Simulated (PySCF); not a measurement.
# [At3]−: how settings move a single point

Which settings matter for [At3]−? Each run alters one on purpose. The structure is generated, not taken from experiment.

The runs use PySCF 2.14.0; B3LYP, At def2-SVP with ECP60; scalar-relativistic core potentials, no spin–orbit coupling.

## Step 1: The system as given

3 atoms, charge -1, spin multiplicity 3.

No contacts short enough for the rule that draws bonds.

Geometry (Å):

```xyz
3
At3
At    2.8097   -0.8355    0.0000
At   -2.1528    1.9898    0.0000
At   -0.6569   -1.1543    0.0000
```

An earlier session relaxed this geometry at B3LYP, At def2-SVP with ECP60 (triplet, point group C2v).

The sound run used a (50, 194) grid (finer on f atoms), a threshold of 1e-8 and at most 55 cycles, and ended at -787.848250 Eh.

## Step 2: Altered run 1

run.py (the lines that set the calculation)

```python
mol = gto.M(atom='''
At     2.80966    -0.83552     0.00000
At    -2.15277     1.98984     0.00000
At    -0.65689    -1.15432     0.00000''',
    basis={'At': 'def2-SVP'},
    ecp={'At': 'def2-SVP'},
    charge=-1, spin=2)
mf = dft.UKS(mol, xc='B3LYP')
mf.grids.atom_grid = (50, 194)
mf = mf.density_fit()  # fitting sets: At def2-universal-JKFIT
mf.conv_tol = 0.001; mf.max_cycle = 55
mf.kernel(dm0)  # dm0: free metal ions and neutral atoms
```

Launch:

```bash
$ OMP_NUM_THREADS=2 python run.py
```

The program printed:

```text
init E= -789.966237679587
  HOMO = 0.010558255922  LUMO = 0.0233244457663  gap/eV = 0.34739
cycle= 1 E= -787.747831061668  delta_E= 2.22  |g|= 0.436  |ddm|= 1.64
  HOMO = -0.114343776371  LUMO = -0.0797416681906  gap/eV = 0.94157
cycle= 2 E= -787.737008336226  delta_E= 0.0108  |g|= 0.391  |ddm|= 1.62
  HOMO = -0.0628312889918  LUMO = -0.0172999449635  gap/eV = 1.23897
cycle= 3 E= -787.827767185833  delta_E= -0.0908  |g|= 0.151  |ddm|= 1.02
  HOMO = -0.0688591120086  LUMO = -0.0197090923891  gap/eV = 1.33744
cycle= 4 E= -787.84782020996  delta_E= -0.0201  |g|= 0.0209  |ddm|= 0.342
  HOMO = -0.0696442175256  LUMO = -0.0184013406671  gap/eV = 1.39439
cycle= 5 E= -787.848216268399  delta_E= -0.000396  |g|= 0.00612  |ddm|= 0.0542
  HOMO = -0.0694416976661  LUMO = -0.01751995349  gap/eV = 1.41286
Extra cycle  E= -787.848218395767  delta_E= -2.13e-06  |g|= 0.0064  |ddm|= 0.0221
converged SCF energy = -787.848218395767  <S^2> = 2.0031397  2S+1 = 3.0020924
```

Run time: 3.4 s. Hardware: 2 threads of Arm Neoverse V1, shared host.

Changed: the SCF threshold (0.001). It converges in 5 cycles, +0.001 eV from the sound run, with a largest force component of 0.01 eV/Å. The result survives the change.

## Step 3: Altered run 2

Edit run.py (the lines that set the calculation) of step 2 so:

```diff
@@ -10,3 +10,3 @@
 mf = mf.density_fit()  # fitting sets: At def2-universal-JKFIT
-mf.conv_tol = 0.001; mf.max_cycle = 55
-mf.kernel(dm0)  # dm0: free metal ions and neutral atoms
+mf.conv_tol = 1e-08; mf.max_cycle = 94
+mf.kernel(dm0)  # dm0: core Hamiltonian
```

Launch:

```bash
$ OMP_NUM_THREADS=2 python run.py
```

The program printed:

```text
init E= -769.592337244418
cycle= 1 E= -780.040662681614  delta_E= -10.4  |g|= 4.75  |ddm|= 16.9
  HOMO = -0.471725343219  LUMO = -0.466649865598  gap/eV = 0.13811
cycle= 2 E= -784.597357051071  delta_E= -4.56  |g|= 2.29  |ddm|= 10.5
  HOMO = 0.104211767246  LUMO = 0.119319802277  gap/eV = 0.41111
cycle= 3 E= -787.284158140407  delta_E= -2.69  |g|= 0.75  |ddm|= 6.57
  HOMO = -0.0243531387594  LUMO = -0.0211764297881  gap/eV = 0.08644
cycle= 4 E= -787.547986842058  delta_E= -0.264  |g|= 0.572  |ddm|= 2.58
  HOMO = -0.0676979044856  LUMO = -0.0394323254824  gap/eV = 0.76915
cycle= 5 E= -787.840768035093  delta_E= -0.293  |g|= 0.0887  |ddm|= 1.35
  HOMO = -0.067994937102  LUMO = -0.0233629457164  gap/eV = 1.21450
cycle= 6 E= -787.845126330958  delta_E= -0.00436  |g|= 0.0568  |ddm|= 0.26
  HOMO = -0.0685128929482  LUMO = -0.0180599052135  gap/eV = 1.37290
cycle= 7 E= -787.848118552111  delta_E= -0.00299  |g|= 0.00389  |ddm|= 0.13
  HOMO = -0.0693699286941  LUMO = -0.0179675114986  gap/eV = 1.39873
cycle= 8 E= -787.848216914468  delta_E= -9.84e-05  |g|= 0.00288  |ddm|= 0.0403
  HOMO = -0.0694807850404  LUMO = -0.0178045524404  gap/eV = 1.40618
cycle= 9 E= -787.848241000462  delta_E= -2.41e-05  |g|= 0.00145  |ddm|= 0.0176
  HOMO = -0.0695659185533  LUMO = -0.0177176859358  gap/eV = 1.41086
cycle= 10 E= -787.848248614467  delta_E= -7.61e-06  |g|= 0.00059  |ddm|= 0.0116
  HOMO = -0.0696293215437  LUMO = -0.0177122864003  gap/eV = 1.41273
cycle= 11 E= -787.848250021654  delta_E= -1.41e-06  |g|= 0.000195  |ddm|= 0.00609
  HOMO = -0.0696417874144  LUMO = -0.0177326643518  gap/eV = 1.41252
cycle= 12 E= -787.848250113114  delta_E= -9.15e-08  |g|= 5.75e-05  |ddm|= 0.00131
  HOMO = -0.0696478238937  LUMO = -0.0177371510525  gap/eV = 1.41256
cycle= 13 E= -787.848250119027  delta_E= -5.91e-09  |g|= 2.45e-05  |ddm|= 0.000304
  HOMO = -0.0696511040406  LUMO = -0.0177395972681  gap/eV = 1.41258
Extra cycle  E= -787.848250118346  delta_E= 6.81e-10  |g|= 3.9e-05  |ddm|= 0.000139
converged SCF energy = -787.848250118346  <S^2> = 2.0031787  2S+1 = 3.0021184
```

Run time: 4.4 s. Hardware: 2 threads of Arm Neoverse V1, shared host.

Changed: the starting guess (bare core Hamiltonian); the cycle limit is 94. It converges in 13 cycles, at the sound run's energy within 0.001 eV, with a largest force component of 0.00 eV/Å. The result survives the change.

## Step 4: Altered run 3

run.py (the lines that set the calculation)

```python
mol = gto.M(atom='''
At     3.14682    -0.93578     0.00000
At    -2.41111     2.22862     0.00000
At    -0.73572    -1.29284     0.00000''',
    basis={'At': 'def2-SVP'},
    ecp={'At': 'def2-SVP'},
    charge=-1, spin=2)
mf = dft.UKS(mol, xc='B3LYP')
mf.grids.atom_grid = (50, 194)
mf = mf.density_fit()  # fitting sets: At def2-universal-JKFIT
mf.conv_tol = 1e-08; mf.max_cycle = 55
mf.kernel(dm0)  # dm0: free metal ions and neutral atoms
```

Launch:

```bash
$ OMP_NUM_THREADS=2 python run.py
```

The program printed:

```text
init E= -789.912881061052
  HOMO = -0.0204539521659  LUMO = -0.00208256485814  gap/eV = 0.49991
cycle= 1 E= -787.733342172966  delta_E= 2.18  |g|= 0.434  |ddm|= 1.54
  HOMO = -0.108685935502  LUMO = -0.0890859972274  gap/eV = 0.53334
cycle= 2 E= -787.688604332691  delta_E= 0.0447  |g|= 0.425  |ddm|=  1.7
  HOMO = -0.0800565697219  LUMO = -0.0392513776574  gap/eV = 1.11037
cycle= 3 E= -787.789194309963  delta_E= -0.101  |g|= 0.221  |ddm|= 1.31
  HOMO = -0.0911744492074  LUMO = -0.0428554458116  gap/eV = 1.31483
cycle= 4 E= -787.838701312515  delta_E= -0.0495  |g|= 0.0438  |ddm|= 0.579
  HOMO = -0.094449687895  LUMO = -0.0392859523957  gap/eV = 1.50108
cycle= 5 E= -787.840947593788  delta_E= -0.00225  |g|= 0.00556  |ddm|= 0.119
  HOMO = -0.0940933738511  LUMO = -0.0386588206817  gap/eV = 1.50845
cycle= 6 E= -787.840989955334  delta_E= -4.24e-05  |g|= 0.00236  |ddm|= 0.0202
  HOMO = -0.0941428428583  LUMO = -0.0386818430661  gap/eV = 1.50917
cycle= 7 E= -787.840994315732  delta_E= -4.36e-06  |g|= 0.00117  |ddm|= 0.00529
  HOMO = -0.0941306765982  LUMO = -0.0386351745466  gap/eV = 1.51011
cycle= 8 E= -787.840996428877  delta_E= -2.11e-06  |g|= 0.000185  |ddm|= 0.00434
  HOMO = -0.0941351279734  LUMO = -0.0386404124953  gap/eV = 1.51009
cycle= 9 E= -787.840996673771  delta_E= -2.45e-07  |g|= 8.11e-05  |ddm|= 0.00235
  HOMO = -0.094135105136  LUMO = -0.0386434288792  gap/eV = 1.51001
cycle= 10 E= -787.840996728523  delta_E= -5.48e-08  |g|= 5.62e-05  |ddm|= 0.00119
  HOMO = -0.0941339307586  LUMO = -0.0386446360733  gap/eV = 1.50994
cycle= 11 E= -787.840996743854  delta_E= -1.53e-08  |g|= 2.78e-05  |ddm|= 0.000679
  HOMO = -0.0941336781222  LUMO = -0.0386448941388  gap/eV = 1.50993
cycle= 12 E= -787.840996746068  delta_E= -2.21e-09  |g|= 5.48e-06  |ddm|= 0.000226
  HOMO = -0.0941340866743  LUMO = -0.0386448768674  gap/eV = 1.50994
Extra cycle  E= -787.840996746217  delta_E= -1.49e-10  |g|= 5e-06  |ddm|= 4.63e-05
converged SCF energy = -787.840996746217  <S^2> = 2.0032448  2S+1 = 3.0021625
```

Run time: 4.1 s. Hardware: 2 threads of Arm Neoverse V1, shared host.

Changed: the scale of all coordinates (1.12). It converges in 12 cycles, +0.197 eV from the sound run, with a largest force component of 0.36 eV/Å. The setting is unsound, so these numbers aren't the compound's.

## Step 5: Altered run 4

run.py (the lines that set the calculation)

```python
mol = gto.M(atom='''
At     2.80966    -0.83552     0.00000
At    -2.15277     1.98984     0.00000
At    -0.65689    -1.15432     0.00000''',
    basis={'At': 'def2-SVP'},
    ecp={'At': 'def2-SVP'},
    charge=-1, spin=2)
mf = dft.UKS(mol, xc='B3LYP')
mf.grids.atom_grid = (50, 194)
mf = mf.density_fit()  # fitting sets: At def2-universal-JKFIT
mf.conv_tol = 1e-08; mf.max_cycle = 55
mf.kernel(dm0)  # dm0: smeared density
```

Launch:

```bash
$ OMP_NUM_THREADS=2 python run.py
```

The program printed:

```text
init E= -787.786579133415
  HOMO = -0.0600570717528  LUMO = -0.0346124806989  gap/eV = 0.69238
cycle= 1 E= -787.84389344136  delta_E= -0.0573  |g|= 0.0578  |ddm|= 0.699
  HOMO = -0.0730945310676  LUMO = -0.0242497579749  gap/eV = 1.32913
cycle= 2 E= -787.835985068687  delta_E= 0.00791  |g|= 0.115  |ddm|= 0.375
  HOMO = -0.0706097357141  LUMO = -0.020013787674  gap/eV = 1.37679
cycle= 3 E= -787.848147636819  delta_E= -0.0122  |g|= 0.00946  |ddm|= 0.223
  HOMO = -0.0695655328692  LUMO = -0.0179614039882  gap/eV = 1.40422
cycle= 4 E= -787.848244047209  delta_E= -9.64e-05  |g|= 0.00208  |ddm|= 0.0268
  HOMO = -0.0696067037522  LUMO = -0.0177639990368  gap/eV = 1.41071
cycle= 5 E= -787.848249223672  delta_E= -5.18e-06  |g|= 0.00072  |ddm|= 0.00734
  HOMO = -0.0696746247397  LUMO = -0.0177893839923  gap/eV = 1.41187
cycle= 6 E= -787.848249957257  delta_E= -7.34e-07  |g|= 0.000324  |ddm|= 0.00292
  HOMO = -0.0696444458781  LUMO = -0.0177419698692  gap/eV = 1.41234
cycle= 7 E= -787.848250088598  delta_E= -1.31e-07  |g|= 0.00013  |ddm|= 0.00116
  HOMO = -0.0696470034524  LUMO = -0.0177391914476  gap/eV = 1.41248
cycle= 8 E= -787.848250117175  delta_E= -2.86e-08  |g|= 1.62e-05  |ddm|= 0.000624
  HOMO = -0.0696481493855  LUMO = -0.017738502614  gap/eV = 1.41253
cycle= 9 E= -787.848250119481  delta_E= -2.31e-09  |g|= 7.54e-06  |ddm|= 0.000221
  HOMO = -0.0696490379618  LUMO = -0.017738722904  gap/eV = 1.41255
Extra cycle  E= -787.848250119702  delta_E= -2.21e-10  |g|= 8.05e-06  |ddm|= 6.22e-05
converged SCF energy = -787.848250119702  <S^2> = 2.0031788  2S+1 = 3.0021185
```

Run time: 3.9 s. Hardware: 2 threads of Arm Neoverse V1, shared host.

Changed: the starting guess (smeared density). It converges in 9 cycles, at the sound run's energy within 0.001 eV, with a largest force component of 0.00 eV/Å. The result survives the change.

## Step 6: Side by side

| run | changed | ending | energy change (eV) | cycles | time | usable |
| --- | --- | --- | --- | --- | --- | --- |
| 1 | the SCF threshold | converged | +0.001 | 5 | 3.4 s | yes |
| 2 | the starting guess | converged | 0.000 | 13 | 4.4 s | yes |
| 3 | the scale of all coordinates | converged | +0.197 | 12 | 4.1 s | no |
| 4 | the starting guess | converged | 0.000 | 9 | 3.9 s | yes |

3 of 4 altered runs give a usable result. 1 ended normally with numbers unfit to quote.
